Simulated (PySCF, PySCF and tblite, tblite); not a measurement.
**C₆H₇NSe: a path driven as rotation about a bond, and NMR exchange**

Aim: the barrier and rate of rotation about a bond in C₆H₇NSe (`C#CC(=[Se])N(C)C=C`), and what it does to NMR lines.

Programs: PySCF 2.14.0 with density-fitted response routines of our own, and tblite 0.8.0. All values are computed, except where a source is named. Atoms count from 0 throughout.

## 1. The molecule as given

15 atoms, charge 0, multiplicity 1; geometry from: force field or distance geometry start.

Bonds of the start (Å): C0–C1 1.22, C0–H8 1.07, C1–C2 1.43, C2–N4 1.45, C2–Se3 1.93, C5–H10 1.11, C5–H11 1.10, C5–H9 1.10, C6–C7 1.31, C6–H12 1.07, C7–H13 1.08, C7–H14 1.09, N4–C5 1.46, N4–C6 1.42.

## 2. GFN2-xTB relaxation, start minimum

The job: settings as JSON, then the geometry in Å.

```
{"job": {"xc": "GFN2-xTB", "basis": "xTB", "kind": "relax"}, "charge": 0, "multiplicity": 1}
C      3.198500     0.523600    -0.398700
C      2.206000    -0.162600    -0.217700
C      1.071100    -0.993600     0.043200
Se     1.186600    -2.876100     0.472400
N     -0.222400    -0.346600    -0.045200
C     -1.442400    -1.157200    -0.054500
C     -0.316200     1.070800    -0.148000
C     -1.355000     1.655500     0.398500
H      4.067200     1.118900    -0.566400
H     -1.147200    -2.203300    -0.208400
H     -1.942700    -1.113700     0.933700
H     -2.140600    -0.856200    -0.854800
H      0.471200     1.591200    -0.643400
H     -2.099800     1.032500     0.881700
H     -1.538700     2.725000     0.385600
```

Launch:

```bash
> OMP_NUM_THREADS=1 python ens_run.py task.json out
```

The driver reads the study from task.json and runs its stages one after another.

The log of the run:

```text
step      E/eV     max force
  0    -609.34882    2.720
  1    -609.58967    2.009
  2    -609.67869    3.455
  3    -609.80597    1.417
  4    -609.85198    1.035
  5    -609.87774    0.530
  6    -609.89747    0.411
  7    -609.90859    0.349
  8    -609.92060    0.335
  9    -609.92793    0.202
 10    -609.93371    0.193
 11    -609.93870    0.191
 12    -609.94411    0.232
 13    -609.94946    0.191
 14    -609.95487    0.162
 15    -609.96054    0.201
 16    -609.96616    0.180
 17    -609.97033    0.145
 18    -609.97306    0.129
 19    -609.97547    0.126
 20    -609.97837    0.174
 21    -609.98247    0.227
 22    -609.98755    0.214
 23    -609.99272    0.196
 24    -609.99724    0.200
 25    -610.00121    0.184
 26    -610.00524    0.191
 27    -610.00899    0.179
 28    -610.01193    0.122
 29    -610.01436    0.114
 30    -610.01663    0.122
 31    -610.01906    0.139
 32    -610.02174    0.114
 33    -610.02410    0.140
 34    -610.02596    0.133
 35    -610.02765    0.095
 36    -610.02926    0.128
 37    -610.03061    0.081
 38    -610.03179    0.096
 39    -610.03265    0.059
 40    -610.03311    0.048
 41    -610.03347    0.046
 42    -610.03385    0.059
 43    -610.03409    0.040
 44    -610.03426    0.032
 45    -610.03438    0.028
 46    -610.03447    0.028
 47    -610.03453    0.020
 48    -610.03457    0.021
 49    -610.03462    0.020
 50    -610.03467    0.024
 51    -610.03473    0.022
 52    -610.03478    0.025
 53    -610.03484    0.028
 54    -610.03492    0.031
 55    -610.03508    0.055
 56    -610.03537    0.074
 57    -610.03576    0.073
 58    -610.03614    0.056
 59    -610.03656    0.062
 60    -610.03698    0.070
 61    -610.03745    0.066
 62    -610.03794    0.054
 63    -610.03828    0.035
 64    -610.03847    0.048
 65    -610.03866    0.059
 66    -610.03890    0.049
 67    -610.03962    0.089
 68    -610.03957    0.242
 69    -610.04011    0.043
 70    -610.04027    0.065
 71    -610.04041    0.048
 72    -610.04059    0.032
 73    -610.04071    0.022
 74    -610.04081    0.031
 75    -610.04086    0.025
 76    -610.04092    0.021
 77    -610.04098    0.025
 78    -610.04109    0.023
 79    -610.04116    0.018
 80    -610.04121    0.017
 81    -610.04126    0.018
 82    -610.04129    0.018
 83    -610.04133    0.012
 84    -610.04135    0.010
 85    -610.04137    0.009
 86    -610.04138    0.007
 87    -610.04139    0.008
 88    -610.04139    0.005
 89    -610.04140    0.005
 90    -610.04140    0.005
 91    -610.04140    0.006
 92    -610.04141    0.006
 93    -610.04141    0.005
 94    -610.04141    0.005
 95    -610.04142    0.005
 96    -610.04142    0.007
 97    -610.04143    0.008
 98    -610.04143    0.005
 99    -610.04144    0.005
100    -610.04144    0.005
101    -610.04144    0.004
102    -610.04145    0.005
103    -610.04145    0.004
104    -610.04145    0.003
105    -610.04145    0.003
106    -610.04145    0.002
```

The energy fell by 0.693 eV, and the atoms moved 0.35 Å (root mean square).

## 3. Relaxed scan, rotation

The job: settings as JSON, then the geometry in Å.

```
{"job": {"xc": "GFN2-xTB", "basis": "xTB", "coordinate": [["t", [1, 2, 4, 5], 0.25], ["t", [1, 2, 4, 6], 0.25], ["t", [3, 2, 4, 5], 0.25], ["t", [3, 2, 4, 6], 0.25]], "kind": "drive"}, "charge": 0, "multiplicity": 1}
C      3.189969     0.459231    -0.381896
C      2.144232    -0.126831    -0.269005
C      1.012650    -0.956498    -0.149818
Se     1.330653    -2.735782    -0.232703
N     -0.199185    -0.384258     0.013186
C     -1.393504    -1.181105     0.146228
C     -0.330189     0.995183     0.057959
C     -1.469801     1.659638     0.216547
H      4.088634     0.992529    -0.478162
H     -1.134015    -2.236574     0.091344
H     -1.869551    -0.981506     1.107516
H     -2.091414    -0.943823    -0.658207
H      0.605942     1.524747    -0.051266
H     -2.429069     1.189486     0.329868
H     -1.459764     2.733550     0.236496
```

The log of the run:

```text
point  coordinate     E/eV
  0    -75.300     -610.01203
  1    -60.900     -609.92072
  2    -46.500     -609.76270
  3    -31.800     -609.55308
  4    -16.500     -609.33080
  5      0.200     -609.20259
  6     16.800     -609.33097
  7     32.200     -609.55839
  8     46.800     -609.75668
  9     61.300     -609.89956
 10     75.700     -609.97791
 11     90.200     -610.00094
```

The highest point is number 5, 18.7 kcal/mol above the first.

## 4. Nudged elastic band, leg 1

The job, as its differences from that of step 3:

```diff
@@ -1,2 +1,2 @@
-{"job": {"xc": "GFN2-xTB", "basis": "xTB", "coordinate": [["t", [1, 2, 4, 5], 0.25], ["t", [1, 2, 4, 6], 0.25], ["t", [3, 2, 4, 5], 0.25], ["t", [3, 2, 4, 6], 0.25]], "kind": "drive"}, "charge": 0, "multiplicity": 1}
+{"job": {"xc": "GFN2-xTB", "basis": "xTB", "kind": "neb"}, "charge": 0, "multiplicity": 1}
 C      3.189969     0.459231    -0.381896
```

The log of the run:

```text
image   E - E0 / eV
  0       0.0000
  1       0.1421
  2       0.5125
  3       0.8467
  4       0.4167
  5       0.1193
  6       0.0345
```

Hardware: 1 thread of Arm Neoverse V2, shared host.

The highest point is number 3, 19.5 kcal/mol above the first.

## 5. Saddle search, leg 1

The job: settings as JSON, then the geometry in Å.

```
{"job": {"xc": "GFN2-xTB", "basis": "xTB", "kind": "saddle"}, "charge": 0, "multiplicity": 1}
C      3.048679    -0.078627     0.563984
C      2.070015    -0.460804    -0.029510
C      0.948948    -0.784834    -0.800762
Se     1.110819    -1.662927    -2.343770
N     -0.308838    -0.339972    -0.360298
C     -0.952254    -1.070870     0.706069
C     -0.649334     0.972928    -0.619068
C     -1.643340     1.652536    -0.060691
H      3.904097     0.249445     1.077605
H     -0.572768    -2.091896     0.714788
H     -0.783699    -0.616534     1.689009
H     -2.025224    -1.102356     0.508480
H     -0.020362     1.429070    -1.373252
H     -2.289065     1.241187     0.692467
H     -1.837674     2.663655    -0.365051
```

The log of the run:

```text
step      E/eV     max force
  0    -609.19480   0.0479
  1    -609.20577   0.1733
  2    -609.20010   0.0464
  3    -609.20550   0.0762
  4    -609.20906   0.0783
  5    -609.21080   0.0882
  6    -609.21221   0.0248
  7    -609.21245   0.0233
  8    -609.21249   0.0062
  9    -609.21074   0.1420
 10    -609.21249   0.0037
lowest wavenumbers (cm-1): -146.4 67.6 116.7 126.7 168.8 202.6
```

Point group C1; 1 imaginary mode, 146i cm⁻¹, carried by C5, C6, C1. Steps downhill from it reached both ends.

## 6. Saddle search, other pyramid

The job: settings as JSON, then the geometry in Å.

```
{"job": {"xc": "GFN2-xTB", "basis": "xTB", "kind": "saddle"}, "charge": 0, "multiplicity": 1}
C      2.920439    -0.040821     0.646749
C      2.011513    -0.392554    -0.064173
C      0.934076    -0.782204    -0.866175
Se     1.157660    -1.762698    -2.332808
N     -0.356355    -0.374172    -0.468080
C     -0.942105     0.682058    -1.262881
C     -1.168107    -1.346578     0.092215
C     -2.494670    -1.347681     0.123479
H      3.723447     0.258839     1.253482
H     -0.159239     1.392262    -1.529511
H     -1.410892     0.305833    -2.180402
H     -1.690448     1.197466    -0.661689
H     -0.602430    -2.130096     0.580856
H     -3.097267    -0.594131    -0.348737
H     -3.018541    -2.119153     0.655979
```

The log of the run:

```text
step      E/eV     max force
  0    -609.17814   0.4624
  1    -609.19467   0.0377
  2    -609.19492   0.0127
  3    -609.19494   0.0037
lowest wavenumbers (cm-1): -160.2 61.6 109.0 125.8 151.7 180.6
```

Point group C1; 1 imaginary mode, 160i cm⁻¹, carried by C5, C6, C1. Steps downhill from it reached both ends.

## 7. Shieldings, start: PBE0/pcSseg-1 in dichloromethane

The job: settings as JSON, then the geometry in Å.

```
{"job": {"kind": "nmr", "xc": "PBE0", "basis": "pcSseg-1", "solvent": "dichloromethane", "pop": false}, "charge": 0, "multiplicity": 1}
C      3.189969     0.459231    -0.381896
C      2.144232    -0.126831    -0.269005
C      1.012650    -0.956498    -0.149818
Se     1.330653    -2.735782    -0.232703
N     -0.199185    -0.384258     0.013186
C     -1.393504    -1.181105     0.146228
C     -0.330189     0.995183     0.057959
C     -1.469801     1.659638     0.216547
H      4.088634     0.992529    -0.478162
H     -1.134015    -2.236574     0.091344
H     -1.869551    -0.981506     1.107516
H     -2.091414    -0.943823    -0.658207
H      0.605942     1.524747    -0.051266
H     -2.429069     1.189486     0.329868
H     -1.459764     2.733550     0.236496
```

The log of the run:

```text
coarse grid: 60840 points
cycle   1  E = -2688.0648559031  dE =  2.884e-01  |g| = 7.860e-01  |ddm| = 3.950e+00
cycle   2  E = -2687.9482773186  dE =  1.166e-01  |g| = 8.980e-01  |ddm| = 1.351e+00
cycle   3  E = -2688.1039983660  dE = -1.557e-01  |g| = 3.898e-01  |ddm| = 1.169e+00
cycle   4  E = -2688.1385725699  dE = -3.457e-02  |g| = 8.781e-02  |ddm| = 4.035e-01
cycle   5  E = -2688.1399513211  dE = -1.379e-03  |g| = 3.784e-02  |ddm| = 8.024e-02
cycle   6  E = -2688.1402633332  dE = -3.120e-04  |g| = 9.345e-03  |ddm| = 3.334e-02
cycle   7  E = -2688.1402833406  dE = -2.001e-05  |g| = 2.610e-03  |ddm| = 1.279e-02
cycle   8  E = -2688.1402849255  dE = -1.585e-06  |g| = 7.962e-04  |ddm| = 2.885e-03
final grid: 128920 points
cycle   9  E = -2688.1402909591  dE =  1.421e-07  |g| = 1.216e-03  |ddm| = 3.767e-03
cycle  10  E = -2688.1402904455  dE =  5.137e-07  |g| = 1.901e-03  |ddm| = 3.176e-03
cycle  11  E = -2688.1402913139  dE = -8.685e-07  |g| = 2.197e-04  |ddm| = 2.003e-03
cycle  12  E = -2688.1402913252  dE = -1.131e-08  |g| = 3.923e-05  |ddm| = 2.095e-04
cycle  13  E = -2688.1402913256  dE = -3.783e-10  |g| = 7.850e-06  |ddm| = 3.640e-05
converged SCF energy = -2688.1402913256

GIAO shielding tensors (ppm)
atom      isotropic    diamagn.    paramagn.     s11        s22        s33       span
  0 C       68.339     256.506    -188.168     10.522     44.640    149.853    139.331
  1 C      106.314     253.431    -147.116     -4.066     13.560    309.449    313.514
  2 C      -12.527     246.133    -258.660   -168.297     21.136    109.580    277.877
  3 Se     717.249    2996.360   -2279.111   -386.938    867.511   1671.174   2058.112
  4 N       48.481     331.315    -282.834   -104.654     63.455    186.642    291.295
  5 C      151.081     245.694     -94.613    127.236    149.561    176.446     49.210
  6 C       43.731     253.837    -210.106    -60.767     62.224    129.737    190.504
  7 C       81.242     255.448    -174.206     -6.219     77.642    172.304    178.523
  8 H       26.435      33.236      -6.801     22.579     23.748     32.978     10.399
  9 H       25.507      28.450      -2.943     17.722     27.185     31.614     13.893
 10 H       28.564      29.116      -0.552     24.437     26.333     34.923     10.486
 11 H       28.568      29.105      -0.537     24.453     26.332     34.919     10.466
 12 H       23.467      31.949      -8.482     18.786     21.479     30.136     11.350
 13 H       26.651      31.152      -4.501     24.074     24.492     31.387      7.313
 14 H       26.570      28.989      -2.418     24.621     25.714     29.376      4.755
```

It took 30 s on 1 thread of Arm Neoverse V2, shared host; peak memory 0.95 GiB.

In short: HOMO -6.18 eV, LUMO -2.38 eV; dipole 5.27 D.

(Continued in part 2 of 2.)
